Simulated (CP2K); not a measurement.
# SnH3O3F (SMILES [OH][Sn]([OH])([OH])[F]), step by step

Aim: a geometry optimisation (PM6), then molecular dynamics (PM6) of SnH3O3F. 

Program for the calculation: CP2K 2026.2.

6 further runs of the same task are left out: 2 that didn't finish, 4 set aside as unsound or not needed.

## 1. The molecule

The species is SnH3O3F (8 atoms), meant as a singlet with charge 0. SMILES: `[OH][Sn]([OH])([OH])[F]`. Geometry: a GFN2-xTB relaxation, a rough one for these elements and not checked as a minimum. This is one conformer, not always the lowest. The run starts from this shape.

Bond lengths: O1–Sn2 1.874 Å, Sn2–O3 1.874 Å, Sn2–O4 1.874 Å, Sn2–F5 1.899 Å, O1–H6 0.960 Å, O3–H7 0.960 Å, O4–H8 0.960 Å. Angles: O1–Sn2–O3 112.6°, O1–Sn2–O4 112.3°, O1–Sn2–F5 106.3°, O3–Sn2–O4 112.6°, O3–Sn2–F5 105.9°, O4–Sn2–F5 106.4°, Sn2–O1–H6 114.8°, Sn2–O3–H7 114.8°, Sn2–O4–H8 114.9°.

## 2. A geometry optimisation at PM6 (run 1)

Contents of calc.inp:

```
&GLOBAL
  PROJECT calc
  RUN_TYPE GEO_OPT
  PRINT_LEVEL LOW
&END GLOBAL
# ionic moves
&MOTION
  &GEO_OPT
    OPTIMIZER BFGS
    MAX_ITER 100
    MAX_FORCE 4.5E-04
    RMS_FORCE 3.0E-04
  &END GEO_OPT
  # extra output
  &PRINT
    &TRAJECTORY
      &EACH
        GEO_OPT 1
      &END EACH
    &END TRAJECTORY
    &FORCES ON
      &EACH
        GEO_OPT 1
      &END EACH
    &END FORCES
    &RESTART OFF
    &END RESTART
    &RESTART_HISTORY OFF
    &END RESTART_HISTORY
  &END PRINT
&END MOTION
&FORCE_EVAL
  METHOD QUICKSTEP
  &DFT
    CHARGE 0
    MULTIPLICITY 1
    # Quickstep
    &QS
      METHOD PM6
      EPS_DEFAULT 1.0E-10
      &SE
        &COULOMB
          CUTOFF [angstrom] 50
          RC_RANGE [angstrom] 0
        &END COULOMB
        &EXCHANGE
          CUTOFF [angstrom] 50
          RC_RANGE [angstrom] 0
        &END EXCHANGE
      &END SE
    &END QS
    # no periodic images
    &POISSON
      PERIODIC NONE
      POISSON_SOLVER ANALYTIC
    &END POISSON
    # SCF settings
    &SCF
      SCF_GUESS ATOMIC
      EPS_SCF 1.0E-06
      MAX_SCF 100
      ADDED_MOS 2
      &DIAGONALIZATION
        ALGORITHM STANDARD
      &END DIAGONALIZATION
      &MIXING
        METHOD DIRECT_P_MIXING
        ALPHA 0.4
      &END MIXING
    &END SCF
    # extra output
    &PRINT
      &MOMENTS
        PERIODIC F
        REFERENCE COM
        MAX_MOMENT 1
      &END MOMENTS
      &MULLIKEN OFF
      &END MULLIKEN
      &HIRSHFELD OFF
      &END HIRSHFELD
    &END PRINT
  &END DFT
  &SUBSYS
    # vacuum box
    &CELL
      ABC [angstrom] 13.7 14 12.7
      PERIODIC NONE
    &END CELL
    &COORD
      O     -1.366760     1.105350     0.568930
      Sn     0.017320     0.025620    -0.088390
      O      1.628380     0.278130     0.835260
      O     -0.476520    -1.778840    -0.196020
      F      0.341680     0.598340    -1.869210
      H     -1.125890     2.022550     0.718580
      H      2.338570    -0.313550     0.576430
      H     -1.356790    -1.937610    -0.545570
    &END COORD
    &TOPOLOGY
      &CENTER_COORDINATES
      &END CENTER_COORDINATES
    &END TOPOLOGY
  &END SUBSYS
&END FORCE_EVAL
```

Launch:

```console
$ OMP_NUM_THREADS=1 cp2k.psmp -i calc.inp > calc.out 2>&1
```

Output:

```text
CP2K| version string:                                       CP2K version 2026.2
[...]
 GLOBAL| Method name                                                        CP2K
[...]
 GLOBAL| Run type                                                        GEO_OPT
[...]
                             - Atoms:                                          8
[...]
                             - Spherical basis functions:                     23
[...]
 Number of electrons:                                                         32
[...]
     1 P_Mix/Diag. 0.40E+00    0.0     0.76829186       -48.1536550804 -4.82E+01
[...]
  *** SCF run converged in    17 steps ***
[...]
 ENERGY| Total FORCE_EVAL ( QS ) energy [hartree]            -53.710662263302758
[...]
 OPT| Step number                                                              0
[...]
 OPT| Total energy [hartree]                                      -53.7106622633
[...]
 OPT| Step number                                                             18
[...]
 OPT| Total energy [hartree]                                      -53.7209219141
[...]
 OPT| Step number                                                             19
[...]
 OPT| Total energy [hartree]                                      -53.7209219495
[...]
 ***                    GEOMETRY OPTIMIZATION COMPLETED                      ***
[...]
     8 DIIS/Diag.  0.20E-06    0.0     0.00000045       -53.7209219495 -4.16E-12
  *** SCF run converged in     8 steps ***
  Core-core repulsion energy [eV]:                           2094.15942483940171
  Core Hamiltonian energy [eV]:                             -2544.56702050570402
  Two-electron integral energy [eV]:                        -2022.82606526013728
  Electronic energy [eV]:                                   -3555.98005313577278
  Total energy [eV]:                                        -1461.82062829637084
  Atomic reference energy [eV]:                              1453.09579802171947
  Heat of formation [kcal/mol]:                              -201.19938181478676
[...]
 SE_DIPOLE| Moment [Debye]          0.25451247       0.41415884      -1.40892770
 SE_DIPOLE| Derivative [a.u.]       0.00000000       0.00000000       0.00000000
 ENERGY| Total FORCE_EVAL ( QS ) energy [hartree]            -53.720921949515649
[...]
```

It took 0.62 s on 1 thread of Arm Neoverse V1, shared host.

Step by step:

```csv
step,energy from the first frame kept (eV),largest force (eV/Å)
1,0.0000,0.5817
2,-0.0543,0.4127
3,-0.0632,0.2665
4,-0.0687,0.1063
5,-0.0700,0.0731
6,-0.0712,0.0794
7,-0.0721,0.0609
8,-0.0726,0.0354
9,-0.0727,0.0160
10,-0.0728,0.0312
11,-0.0731,0.0467
12,-0.0734,0.0636
13,-0.0739,0.0673
14,-0.0744,0.0501
15,-0.0748,0.0192
16,-0.0750,0.0160
17,-0.0750,0.0078
18,-0.0750,0.0035
19,-0.0750,0.0018
20,-0.0750,0.0018
```

After the run. Bond lengths: O1–Sn2 1.905 Å, Sn2–O3 1.905 Å, Sn2–O4 1.905 Å, Sn2–F5 1.966 Å, O1–H6 0.931 Å, O3–H7 0.931 Å, O4–H8 0.932 Å. Angles: O1–Sn2–O3 111.1°, O1–Sn2–O4 110.8°, O1–Sn2–F5 108.0°, O3–Sn2–O4 111.2°, O3–Sn2–F5 107.7°, O4–Sn2–F5 108.0°, Sn2–O1–H6 126.8°, Sn2–O3–H7 126.8°, Sn2–O4–H8 126.6°.

## 3. Molecular dynamics at PM6 (NVE dynamics) (run 2)

Contents of molecule.inp:

```
&GLOBAL
 PROJECT molecule
 RUN_TYPE MD
 PRINT_LEVEL LOW
 SEED 8048
&END GLOBAL

&FORCE_EVAL
 METHOD QS
 &DFT
  CHARGE 0
  MULTIPLICITY 1
  &QS
   METHOD PM6
   EPS_DEFAULT 1.0E-10
   &SE
    &COULOMB
     CUTOFF [angstrom] 50
     RC_RANGE [angstrom] 0
    &END COULOMB
    &EXCHANGE
     CUTOFF [angstrom] 50
     RC_RANGE [angstrom] 0
    &END EXCHANGE
   &END SE
  &END QS
  &POISSON
   PERIODIC NONE
   POISSON_SOLVER ANALYTIC
  &END POISSON
  &SCF
   SCF_GUESS ATOMIC
   EPS_SCF 1.0E-06
   MAX_SCF 100
   ADDED_MOS 2
   &DIAGONALIZATION
    ALGORITHM STANDARD
   &END DIAGONALIZATION
   &MIXING
    METHOD DIRECT_P_MIXING
    ALPHA 0.4
   &END MIXING
  &END SCF
  &PRINT
   &MOMENTS
    PERIODIC F
    REFERENCE COM
    MAX_MOMENT 1
   &END MOMENTS
   &MULLIKEN OFF
   &END MULLIKEN
   &HIRSHFELD OFF
   &END HIRSHFELD
  &END PRINT
 &END DFT
 &SUBSYS
  &CELL
   ABC [angstrom] 13.8 14.1 12.9
   PERIODIC NONE
  &END CELL
  &COORD
   O      5.040091     8.129203     7.405730
   Sn     6.400478     7.017058     6.670031
   O      8.030213     7.196223     7.639219
   O      5.830544     5.199898     6.612105
   F      6.735558     7.608701     4.824994
   H      5.145075     8.993454     7.736777
   H      8.762716     6.621984     7.610385
   H      4.968074     4.893708     6.436573
  &END COORD
  &TOPOLOGY
   &CENTER_COORDINATES
   &END CENTER_COORDINATES
  &END TOPOLOGY
 &END SUBSYS
&END FORCE_EVAL

&MOTION
 &MD
  ENSEMBLE NVE
  STEPS 30
  TIMESTEP 1
  TEMPERATURE 100
 &END MD
 &PRINT
  &TRAJECTORY
   &EACH
    MD 1
   &END EACH
  &END TRAJECTORY
  &FORCES ON
   &EACH
    MD 1
   &END EACH
  &END FORCES
  &RESTART OFF
  &END RESTART
  &RESTART_HISTORY OFF
  &END RESTART_HISTORY
 &END PRINT
&END MOTION
```

Launch:

```console
$ OMP_NUM_THREADS=1 cp2k.psmp -i molecule.inp > molecule.out 2>&1
```

Output:

```text
CP2K| version string:                                       CP2K version 2026.2
[...]
 GLOBAL| Method name                                                        CP2K
[...]
 GLOBAL| Run type                                                             MD
[...]
                             - Atoms:                                          8
[...]
                             - Spherical basis functions:                     23
[...]
 Number of electrons:                                                         32
[...]
     1 P_Mix/Diag. 0.40E+00    0.0     0.77766934       -48.1714282177 -4.82E+01
[...]
  *** SCF run converged in    16 steps ***
[...]
 ENERGY| Total FORCE_EVAL ( QS ) energy [hartree]            -53.720921949472597
[...]
 MD| Step number                                                               1
[...]
     8 DIIS/Diag.  0.26E-06    0.0     0.00000050       -53.7189610302 -5.78E-12
  *** SCF run converged in     8 steps ***
  Core-core repulsion energy [eV]:                           2098.47752049131441
  Core Hamiltonian energy [eV]:                             -2545.45485360959810
  Two-electron integral energy [eV]:                        -2029.57987170102956
  Electronic energy [eV]:                                   -3560.24478946011232
  Total energy [eV]:                                        -1461.76726896879859
  Atomic reference energy [eV]:                              1453.09579802171947
  Heat of formation [kcal/mol]:                              -199.96888639153326
[...]
 SE_DIPOLE| Moment [Debye]          0.02668201       0.14827221      -0.58739874
 SE_DIPOLE| Derivative [a.u.]      -0.00023926      -0.00035784      -0.00008636
 ENERGY| Total FORCE_EVAL ( QS ) energy [hartree]            -53.718961030224577
[...]
 MD| Temperature [K]                              32.228697            61.687425
[...]
```

Run time: 0.84 s. Hardware: 1 thread of Arm Neoverse V1, shared host.

Step by step:

```csv
step,potential energy change (eV),largest force (eV/Å),temperature (K)
0,0.0000,0.0018,100
2,0.0135,0.5663,83
4,0.0238,0.7027,71
6,0.0147,0.4328,81
8,0.0214,0.5264,73
10,0.0402,0.7150,49
12,0.0345,0.5810,56
14,0.0233,0.5109,70
16,0.0344,0.5670,57
18,0.0381,0.6829,52
20,0.0234,0.3733,70
22,0.0273,0.4197,65
24,0.0446,0.7093,44
26,0.0402,0.5398,49
28,0.0356,0.5054,54
30,0.0534,0.8187,32
```

## 4. Outcome

| quantity | value |
| --- | --- |
| run 1, PM6: total energy at the end | -53.72092 Eh |
| run 1, PM6: dipole moment | 1.49 D |
| run 1, PM6: heat of formation | -201.2 kcal/mol |
| run 2, PM6: potential energy of the last frame | -53.71896 Eh |

**Reading.** The optimisation (run 1, PM6) took 19 steps. The run spans only 30 fs, so it is not equilibrated: the temperature averages 54 K over its second half, against 100 K at the start, as kinetic energy flows into the vibrations of a start near a minimum.
